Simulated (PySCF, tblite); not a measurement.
# C5H12ClGa: geometry, infrared bands and NMR shifts

Wanted: the infrared bands and NMR shifts of C5H12ClGa (`CC(C)C[CH2][GaH][Cl]`), by calculation.

Programs: tblite 0.8.0 and PySCF 2.14.0, with density-fitted response routines of our own. Each step states its level of theory. These are calculated values for one molecule in the gas phase, unless marked as measured. Atoms count from 0, in the outputs and in this text.

**1. Starting geometry**

19 atoms, charge 0, multiplicity 1; geometry from: force field or distance geometry start.

Bonds of the start (Å): C0–C1 1.50, C1–C2 1.52, C1–C3 1.51, C3–C4 1.51, C4–Ga5 1.85, Ga5–Cl6 2.48, C0–H7 1.13, C0–H8 1.12, C0–H9 1.12, C1–H10 1.12, C2–H11 1.10, C2–H12 1.13, C2–H13 1.09, C3–H14 1.10, C3–H15 1.13, C4–H16 1.13, C4–H17 1.13, Ga5–H18 1.69.

**2. Relaxing the molecule with GFN2-xTB**

Job settings and geometry (Å):

```
{"job": {"kind": "relax", "xc": "GFN2-xTB", "basis": "xTB"}, "charge": 0, "multiplicity": 1}
C     -2.256500    -0.361400    -0.520100
C     -0.830700     0.088000    -0.360200
C     -0.823000     1.336600     0.497900
C     -0.023000    -1.020700     0.270800
C      1.430600    -0.654000     0.485100
Ga     2.778800    -0.149800    -0.678200
Cl     3.548100     2.179600    -0.326000
H     -2.791900    -0.333600     0.475600
H     -2.264600    -1.400400    -0.926300
H     -2.822200     0.249900    -1.262400
H     -0.465300     0.301300    -1.396400
H      0.200200     1.723700     0.571200
H     -1.496800     2.081000    -0.012500
H     -1.245100     1.087500     1.469400
H     -0.100100    -1.882300    -0.403400
H     -0.440300    -1.224500     1.302000
H      1.428900     0.177200     1.247700
H      1.883400    -1.539200     1.017800
H      4.279800    -0.649600    -0.071100
```

Command:

```
> OMP_NUM_THREADS=1 python probes_run.py task.json out
```

This one command runs all jobs of the session in turn.

What it wrote:

```text
step      E/eV     max force
  0    -613.85263    4.861
  1    -614.42807    3.064
  2    -614.79992    1.803
  3    -614.96797    1.276
  4    -615.03214    0.985
  5    -615.12366    0.839
  6    -615.16637    0.774
  7    -615.22336    1.127
  8    -615.27181    0.905
  9    -615.30735    0.483
 10    -615.33004    0.518
 11    -615.35141    0.452
 12    -615.37489    0.506
 13    -615.40160    0.526
 14    -615.42447    0.375
 15    -615.44362    0.339
 16    -615.45980    0.339
 17    -615.47619    0.382
 18    -615.49540    0.370
 19    -615.51346    0.321
 20    -615.52834    0.328
 21    -615.54247    0.371
 22    -615.55560    0.337
 23    -615.56568    0.241
 24    -615.57330    0.181
 25    -615.58038    0.181
 26    -615.58831    0.259
 27    -615.59653    0.218
 28    -615.60441    0.216
 29    -615.61260    0.216
 30    -615.62226    0.270
 31    -615.63272    0.269
 32    -615.64086    0.172
 33    -615.64740    0.174
 34    -615.65308    0.149
 35    -615.65855    0.173
 36    -615.66322    0.150
 37    -615.66754    0.190
 38    -615.67242    0.181
 39    -615.67775    0.223
 40    -615.68236    0.176
 41    -615.68583    0.151
 42    -615.68895    0.176
 43    -615.69257    0.207
 44    -615.69656    0.199
 45    -615.69983    0.123
 46    -615.70223    0.156
 47    -615.70450    0.118
 48    -615.70733    0.156
 49    -615.71002    0.132
 50    -615.71176    0.091
 51    -615.71352    0.100
 52    -615.71605    0.136
 53    -615.71982    0.184
 54    -615.72391    0.152
 55    -615.72735    0.112
 56    -615.73024    0.109
 57    -615.73338    0.147
 58    -615.73689    0.154
 59    -615.73994    0.128
 60    -615.74218    0.125
 61    -615.74408    0.094
 62    -615.74602    0.103
 63    -615.74784    0.085
 64    -615.74932    0.090
 65    -615.75073    0.106
 66    -615.75260    0.104
 67    -615.75535    0.134
 68    -615.75868    0.148
 69    -615.76132    0.124
 70    -615.76305    0.107
 71    -615.76451    0.085
 72    -615.76606    0.080
 73    -615.76706    0.082
 74    -615.76800    0.063
 75    -615.76853    0.059
 76    -615.76895    0.053
 77    -615.76939    0.055
 78    -615.76997    0.051
 79    -615.77037    0.044
 80    -615.77078    0.050
 81    -615.77133    0.055
 82    -615.77232    0.090
 83    -615.77389    0.116
 84    -615.77570    0.100
 85    -615.77702    0.065
 86    -615.77779    0.063
 87    -615.77851    0.064
 88    -615.77956    0.079
 89    -615.78093    0.079
 90    -615.78242    0.084
 91    -615.78391    0.080
 92    -615.78546    0.098
 93    -615.78693    0.095
 94    -615.78818    0.079
 95    -615.78896    0.064
 96    -615.78958    0.065
 97    -615.79032    0.055
 98    -615.79161    0.058
 99    -615.79198    0.051
100    -615.79243    0.039
101    -615.79283    0.040
102    -615.79321    0.031
103    -615.79346    0.031
104    -615.79368    0.037
105    -615.79394    0.038
106    -615.79421    0.036
107    -615.79440    0.030
108    -615.79453    0.024
109    -615.79467    0.027
110    -615.79484    0.034
111    -615.79505    0.044
112    -615.79526    0.041
113    -615.79542    0.031
114    -615.79553    0.026
115    -615.79569    0.025
116    -615.79584    0.024
117    -615.79599    0.023
118    -615.79615    0.025
119    -615.79633    0.031
120    -615.79652    0.035
121    -615.79669    0.035
122    -615.79684    0.029
123    -615.79697    0.023
124    -615.79707    0.025
125    -615.79714    0.019
126    -615.79720    0.016
127    -615.79724    0.011
128    -615.79727    0.009
```

The steps of the relaxation: (not every step is listed)

```csv
step,energy from step 0 (eV),largest force (eV/Å)
0,0.0000,4.8605
1,-0.5754,3.0640
2,-0.9473,1.8029
3,-1.1153,1.2764
4,-1.1795,0.9854
5,-1.2710,0.8387
6,-1.3137,0.7742
7,-1.3707,1.1273
8,-1.4192,0.9052
19,-1.6608,0.3209
30,-1.7696,0.2704
41,-1.8332,0.1515
52,-1.8634,0.1359
63,-1.8952,0.0853
74,-1.9154,0.0628
85,-1.9244,0.0654
96,-1.9370,0.0650
107,-1.9418,0.0303
118,-1.9435,0.0252
123,-1.9443,0.0233
124,-1.9444,0.0247
125,-1.9445,0.0191
126,-1.9446,0.0157
127,-1.9446,0.0108
128,-1.9446,0.0087
```

Close pairs (by a distance rule), those that changed most:

```csv
bond,before (Å),after (Å),change (Å)
Ga5–Cl6,2.478,2.092,-0.386
C4–Ga5,1.851,2.050,+0.200
Ga5–H18,1.695,1.587,-0.107
C0–H7,1.131,1.088,-0.043
C2–H12,1.126,1.088,-0.038
C3–H15,1.131,1.095,-0.036
C4–H17,1.128,1.096,-0.032
C4–H16,1.128,1.098,-0.030
```

The next job starts from the end point, and lists it.

**3. Harmonic vibrations with GFN2-xTB**

Job settings and geometry (Å):

```
{"job": {"kind": "ir", "xc": "GFN2-xTB", "basis": "xTB"}, "charge": 0, "multiplicity": 1}
C     -2.002102    -0.413664    -0.790745
C     -0.645081     0.055728    -0.274438
C     -0.787254     1.364373     0.495822
C      0.016465    -1.035487     0.571041
C      1.414098    -0.654769     1.065569
Ga     2.520741     0.159681    -0.456453
Cl     3.467156     2.018555    -0.296520
H     -2.675855    -0.598861     0.043204
H     -1.902489    -1.332605    -1.363678
H     -2.450232     0.342549    -1.430647
H      0.016620     0.242127    -1.148420
H      0.193665     1.786314     0.727584
H     -1.335753     2.093747    -0.096341
H     -1.327087     1.200855     1.426298
H      0.090247    -1.941047    -0.038729
H     -0.624868    -1.266012     1.427632
H      1.357207     0.094416     1.865973
H      1.894665    -1.538947     1.498653
H      2.770055    -0.567703    -1.844997
```

What it wrote:

```text
mode    cm-1     km/mol
  1      30.5      0.27
  2      54.6      0.64
  3      92.2      2.80
  4     100.5      1.09
  5     175.1      1.82
  6     206.4      0.15
  7     246.2      0.61
  8     279.0      3.06
  9     334.5     53.82
 10     365.8     39.69
 11     375.0     19.00
 12     417.7     11.91
 13     461.6      3.00
 14     495.6    131.83
 15     548.7    151.96
 16     658.9    114.22
 17     838.2      7.81
 18     889.2      7.76
 19     946.7      1.51
 20     963.5      3.53
 21     985.9      0.68
 22    1037.5      5.82
 23    1063.8      4.68
 24    1100.4      9.60
 25    1168.0      1.79
 26    1185.7     26.87
 27    1190.2     11.10
 28    1239.6      9.58
 29    1287.5      6.63
 30    1324.3      9.33
 31    1346.2      2.90
 32    1404.1      8.53
 33    1419.3      5.41
 34    1437.4     11.24
 35    1473.7      2.78
 36    1487.2      2.25
 37    1494.3      0.92
 38    1499.7      3.28
 39    1504.8      6.16
 40    1534.4    446.88
 41    2724.2    186.25
 42    2882.5     29.40
 43    2914.7     24.68
 44    2937.4     57.76
 45    2952.4     39.37
 46    2968.5     55.93
 47    3028.4      4.64
 48    3032.2     34.66
 49    3033.9     27.05
 50    3038.1     53.81
 51    3042.7     30.15
```

Which atoms move in the most intense modes:

```
cm⁻¹  km/mol                                  atoms
 334    53.8                               H18 79 %
 496   131.8  C4 36 %, H18 27 %, H16 13 %, Ga5 13 %
 549   152.0                      H18 57 %, C4 26 %
 659   114.2            H17 33 %, H16 24 %, C4 22 %
1534   446.9                               H18 94 %
2724   186.2                               H10 93 %
2937    57.8                     H15 72 %, H14 19 %
2968    55.9                               H11 93 %
```

**4. NMR shieldings: PBE0/pcSseg-1**

Same as in step 3 but for these lines:

```diff
@@ -1,2 +1,2 @@
-{"job": {"kind": "ir", "xc": "GFN2-xTB", "basis": "xTB"}, "charge": 0, "multiplicity": 1}
+{"job": {"kind": "nmr", "xc": "PBE0", "basis": "pcSseg-1"}, "charge": 0, "multiplicity": 1}
 C     -2.002102    -0.413664    -0.790745
```

Level: GIAO PBE0/pcSseg-1 NMR shielding, non-relativistic, gas phase.

What it wrote:

```text
coarse grid: 69296 points
cycle   1  E = -2581.8344053829  dE = -1.015e-01  |g| = 1.072e+00  |ddm| = 3.807e+00
cycle   2  E = -2581.7434790165  dE =  9.093e-02  |g| = 1.311e+00  |ddm| = 1.483e+00
cycle   3  E = -2581.9653748341  dE = -2.219e-01  |g| = 8.154e-02  |ddm| = 9.425e-01
cycle   4  E = -2581.9663514065  dE = -9.766e-04  |g| = 3.311e-02  |ddm| = 9.881e-02
cycle   5  E = -2581.9666261824  dE = -2.748e-04  |g| = 5.865e-03  |ddm| = 3.251e-02
cycle   6  E = -2581.9666339821  dE = -7.800e-06  |g| = 1.988e-03  |ddm| = 7.233e-03
final grid: 145544 points
cycle   7  E = -2581.9667318245  dE =  4.565e-07  |g| = 2.528e-03  |ddm| = 5.025e-03
cycle   8  E = -2581.9667304020  dE =  1.423e-06  |g| = 3.480e-03  |ddm| = 5.717e-03
cycle   9  E = -2581.9667334952  dE = -3.093e-06  |g| = 1.900e-04  |ddm| = 3.288e-03
cycle  10  E = -2581.9667335041  dE = -8.841e-09  |g| = 2.424e-05  |ddm| = 2.154e-04
cycle  11  E = -2581.9667335042  dE = -1.096e-10  |g| = 7.535e-06  |ddm| = 2.503e-05
converged SCF energy = -2581.9667335042

GIAO shielding tensors (ppm)
atom      isotropic    diamagn.    paramagn.     s11        s22        s33       span
  0 C      160.086     245.996     -85.910    140.454    151.341    188.461     48.008
  1 C      143.915     249.814    -105.899    122.722    153.426    155.597     32.875
  2 C      164.486     249.811     -85.326    151.974    158.236    183.247     31.272
  3 C      148.347     249.125    -100.778    132.336    146.178    166.527     34.191
  4 C      157.116     252.315     -95.199    127.410    164.579    179.358     51.948
  5 Ga    1196.938    2637.787   -1440.849   1005.066   1226.152   1359.597    354.531
  6 Cl     833.837    1148.780    -314.943    570.989    880.927   1049.594    478.605
  7 H       30.874      30.361       0.513     27.392     28.574     36.656      9.264
  8 H       30.472      30.142       0.330     25.855     28.462     37.100     11.245
  9 H       30.559      29.831       0.728     26.041     28.095     37.541     11.501
 10 H       30.858      34.638      -3.779     26.597     30.963     35.014      8.417
 11 H       29.997      32.446      -2.449     24.038     30.761     35.191     11.153
 12 H       30.643      31.366      -0.723     26.679     28.195     37.057     10.378
 13 H       31.185      31.923      -0.738     28.119     28.205     37.232      9.113
 14 H       29.620      33.076      -3.456     24.861     29.695     34.303      9.442
 15 H       30.282      32.628      -2.346     25.455     29.605     35.786     10.332
 16 H       29.937      31.644      -1.708     26.541     29.092     34.177      7.636
 17 H       30.191      29.382       0.809     24.951     28.446     37.176     12.225
 18 H       25.024      27.214      -2.190     18.878     20.380     35.814     16.936
```

Wall time 77 s (1 thread of Arm Neoverse N1, shared host); peak memory 1 GiB.

The references, computed at this level on geometries of the same kind, shield at (ppm): 1H TMS 31.72, 13C TMS 186.9, 35Cl HCl 950. Their shielding less the atom's gives the shift. The references are single molecules in the gas phase. Atoms listed in one row are averaged.

```csv
atoms,environment,σ (ppm),δ (ppm)
C1,sp3 CH,143.9,43.0
C3,sp3 CH2,148.3,38.6
C4,sp3 CH2 bonded to Ga,157.1,29.8
"C0, C2",methyl carbon,162.3,24.6
H18,"hydrogen on a Ga bonded to C, Cl",25.02,6.69
"H14, H15",hydrogen on an sp3 CH2,29.95,1.77
"H16, H17",hydrogen on an sp3 CH2 bonded to Ga,30.06,1.65
"H7, H8, H9, H11, H12, H13",hydrogen on a methyl carbon,30.62,1.10
H10,hydrogen on an sp3 CH,30.86,0.86
Ga5,"Ga bonded to C, Cl, H",1197,–
Cl6,chlorine bonded to Ga,834,116
```

The run also stored atomic charges by several schemes (e):

| atoms | Mulliken | IAO | Hirshfeld | ESP fit |
| --- | --- | --- | --- | --- |
| C0, C2 | -0.19 | -0.42 | -0.12 | -0.49 |
| C1 | -0.49 | -0.07 | -0.01 | 0.42 |
| C3 | -0.14 | -0.24 | -0.07 | -0.11 |
| C4 | -0.58 | -0.53 | -0.17 | -0.36 |
| Ga5 | 0.73 | 0.64 | 0.44 | 0.61 |
| Cl6 | -0.39 | -0.31 | -0.21 | -0.30 |

Mayer bond orders: C0–C1 1.06, C1–C2 1.02, C1–C3 1.00, C3–C4 1.03, C4–Ga5 0.84, Ga5–Cl6 0.95.

**5. Outcome**

```
                                                               quantity                             value
                              strongest single infrared mode (GFN2-xTB)             1534 cm⁻¹, 447 km/mol
                                           zero-point energy (GFN2-xTB)                     96.1 kcal/mol
13C shifts against TMS (PBE0/pcSseg-1, means over atoms taken as alike)        43.0, 38.6, 29.8, 24.6 ppm
 1H shifts against TMS (PBE0/pcSseg-1, means over atoms taken as alike)  6.69, 1.77, 1.65, 1.10, 0.86 ppm
                                35Cl shifts against HCl (PBE0/pcSseg-1)                           116 ppm
                                       shieldings of Ga (PBE0/pcSseg-1)                    Ga5 1196.9 ppm
```

In words: The optimisation took 128 steps and gained 1.945 eV; among the close pairs (by a distance rule), Ga5–Cl6 changed most, from 2.478 to 2.092 Å. No mode is imaginary among the 51: a minimum at this level. The strongest single mode, at 1534 cm⁻¹, moves mainly H18. Unscaled tight-binding wavenumbers are off by several per cent, some by more. Its intensities can rank the bands wrongly. At PBE0/pcSseg-1: Shielding is most anisotropic at Cl6 (span 479 ppm, paramagnetic term -315 ppm). Spin-orbit coupling is left out, which matters for shieldings and couplings at and beside the heavy atoms.
